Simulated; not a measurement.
# AlGeH7Si: rigid scan of one bond length from a Python script

How does the energy of AlGeH7Si change as one bond is stretched? The task is a rigid scan of one bond length, for AlGeH7Si. SMILES: [SiH3][AlH][GeH3].

Program: an electronic-structure code, driven from Python. Level of theory: r2SCAN0/def2-SVP. These are calculated values, not measurements.

### Step 1. The structure

Bond lengths: Si1–Al2 2.294 Å, Al2–Ge3 2.421 Å, Si1–H4 1.414 Å, Si1–H5 1.519 Å, Si1–H6 1.505 Å, Al2–H7 1.616 Å, Ge3–H8 1.494 Å, Ge3–H9 1.602 Å, Ge3–H10 1.581 Å. Angles (14 of 15 angles, heavy atoms first): Si1–Al2–Ge3 118.9°, Si1–Al2–H7 121.2°, Ge3–Al2–H7 120.0°, Al2–Si1–H4 110.6°, Al2–Si1–H5 110.9°, Al2–Si1–H6 111.7°, Al2–Ge3–H8 111.1°, Al2–Ge3–H9 110.3°, Al2–Ge3–H10 109.9°, H4–Si1–H5 107.6°, H4–Si1–H6 109.6°, H5–Si1–H6 106.3°, H8–Ge3–H9 110.7°, H8–Ge3–H10 108.3°.

The script holds or builds the structure itself.

### Step 2. Script

algeh7si_scan.py reads:

```python
import dft as az
from ase import Atoms
import matplotlib.pyplot as plt
import numpy as np

BASIS_SET = 'def2-SVP'
FUNCTIONAL = 'r2scan0'

atoms = Atoms(['Si', 'Al', 'Ge', 'H', 'H', 'H', 'H', 'H', 'H', 'H'], positions=[
    (-1.459, 1.1142, -0.8595),
    (0.633, 0.1905, -0.6808),
    (1.1122, -1.2637, 1.1946),
    (-2.4422, 0.1035, -0.9608),
    (-1.5626, 1.9829, -2.1008),
    (-1.7739, 2.0084, 0.3091),
    (1.7786, 0.4958, -1.779),
    (0.219, -2.4615, 1.187),
    (0.9672, -0.459, 2.5721),
    (2.6108, -1.7621, 1.1212),
])
algeh7si = az.Crystal.molecule_from_ase(atoms)

symbols = [site.symbol for site in algeh7si.cartesian_sites]
start = np.array([site.position_ang for site in algeh7si.cartesian_sites])
axis = (start[6] - start[1]) / np.linalg.norm(start[6] - start[1])
moving = [6]
lengths, energies = [1.422, 1.487, 1.551, 1.616, 1.681, 1.745, 1.81, 1.907], []
for length in lengths:
    xyz = start.copy()
    xyz[moving] += (length - np.linalg.norm(start[6] - start[1])) * axis
    point = az.Crystal.molecule()
    for symbol, place in zip(symbols, xyz):
        point = point.atom(symbol, place.tolist())
    job = (
        point.calculation()
        .basis(gaussian=BASIS_SET)
        .functional(FUNCTIONAL)
    )
    rep = job.run().report
    energies.append(rep['free_energy_ev'])
    print(f'r = {length:6.3f} A  E = {energies[-1]:.5f} eV  <S^2> = {abs(rep["mean_field"]["state"]["spin_squared"]):.3f}')

fit = np.polynomial.Polynomial.fit(lengths, np.array(energies) - min(energies), 4).convert()
roots = [r.real for r in fit.deriv().roots() if abs(r.imag) < 1e-9 and fit.deriv(2)(r.real) > 0]
r_e = min(roots, key=lambda r: abs(r - lengths[int(np.argmin(energies))]))
print(f'minimum of the fit at {r_e:.4f} A, force constant {fit.deriv(2)(r_e):.2f} eV/A^2')
plt.figure(figsize=(4.5, 3))
plt.plot(lengths, np.array(energies) - min(energies), 'o-')
plt.xlabel('bond length (A)')
plt.ylabel('E - E(min) (eV)')
plt.tight_layout()
plt.savefig('scan.png', dpi=100)
```

### Step 3. What the engine is handed

The package turns the script's settings into the engine's input (first run):

```yaml
crystal:
  periodic: [false, false, false]
  atoms:
    - { symbol: Si, position_ang: [-1.459, 1.1142, -0.8595] }
    - { symbol: Al, position_ang: [0.633, 0.1905, -0.6808] }
    - { symbol: Ge, position_ang: [1.1122, -1.2637, 1.1946] }
    - { symbol: H, position_ang: [-2.4422, 0.1035, -0.9608] }
    - { symbol: H, position_ang: [-1.5626, 1.9829, -2.1008] }
    - { symbol: H, position_ang: [-1.7739, 2.0084, 0.3091] }
    - { symbol: H, position_ang: [1.6410337122230334, 0.4591388725049687, -1.647125613445649] }
    - { symbol: H, position_ang: [0.219, -2.4615, 1.187] }
    - { symbol: H, position_ang: [0.9672, -0.459, 2.5721] }
    - { symbol: H, position_ang: [2.6108, -1.7621, 1.1212] }
basis:
  gaussian:
    orbitals: def2-SVP
hamiltonian:
  xc: r2scan0
```

### Step 4. Launch

On the command line:

```
$ python algeh7si_scan.py
```

The program printed:

```text
r =  1.422 A  E = -71091.56493 eV  <S^2> = 0.000
r =  1.487 A  E = -71091.72019 eV  <S^2> = 0.000
r =  1.551 A  E = -71091.79005 eV  <S^2> = 0.000
r =  1.616 A  E = -71091.79531 eV  <S^2> = 0.000
r =  1.681 A  E = -71091.74939 eV  <S^2> = 0.000
r =  1.745 A  E = -71091.66588 eV  <S^2> = 0.000
r =  1.810 A  E = -71091.55159 eV  <S^2> = 0.000
r =  1.907 A  E = -71091.34160 eV  <S^2> = 0.000
minimum of the fit at 1.5887 A, force constant 13.55 eV/A^2
```

Run time: 55 s. Hardware: 1 thread of Arm Neoverse V2, shared host; peak memory 0.34 GiB.

### Step 5. What changed from run to run

The engine's inputs for some of the other runs:

Run 3, against run 1:

```diff
@@ -10 +10 @@
-    - { symbol: H, position_ang: [1.6410337122230334, 0.4591388725049687, -1.647125613445649] }
+    - { symbol: H, position_ang: [1.7324798084795534, 0.4835090655803139, -1.7347880636105495] }
```

Run 4, against run 1:

```diff
@@ -10 +10 @@
-    - { symbol: H, position_ang: [1.6410337122230334, 0.4591388725049687, -1.647125613445649] }
+    - { symbol: H, position_ang: [1.7785572988413658, 0.49578862023068176, -1.7789590656316234] }
```

Run 6, against run 1:

```diff
@@ -10 +10 @@
-    - { symbol: H, position_ang: [1.6410337122230334, 0.4591388725049687, -1.647125613445649] }
+    - { symbol: H, position_ang: [1.8700033950978856, 0.520158813306027, -1.866621515796524] }
```

### Step 6. The engine's runs

One row for each of the 8 runs:

```tsv
run	distance (Å)	energy from run 4 (eV)	SCF cycles	CPU time (s)
1	1.42	0.2304	15	6.9
2	1.49	0.0751	14	6.8
3	1.55	0.0053	14	6.7
4	1.62	0.0000	14	6.7
5	1.68	0.0459	14	6.7
6	1.75	0.1294	14	6.8
7	1.81	0.2437	14	6.8
8	1.91	0.4537	14	6.5
```

### Step 7. Outcome

| quantity | value |
| --- | --- |
| bond length at the fit's minimum | 1.5887 Å |
| runs compared | 8 |
| range of energy | 0.454 eV |
| lowest point, distance (Å) | 1.62 |

In words: The lowest point, at 1.62, lies inside the range. The ends stand 0.23 and 0.454 eV above it. What to keep in mind:
- The rest of the molecule is held rigid at a force-field or estimated start geometry, and the basis set is modest; single-reference methods fail as a bond breaks.
- The orbitals are restricted, so S² is zero by construction.
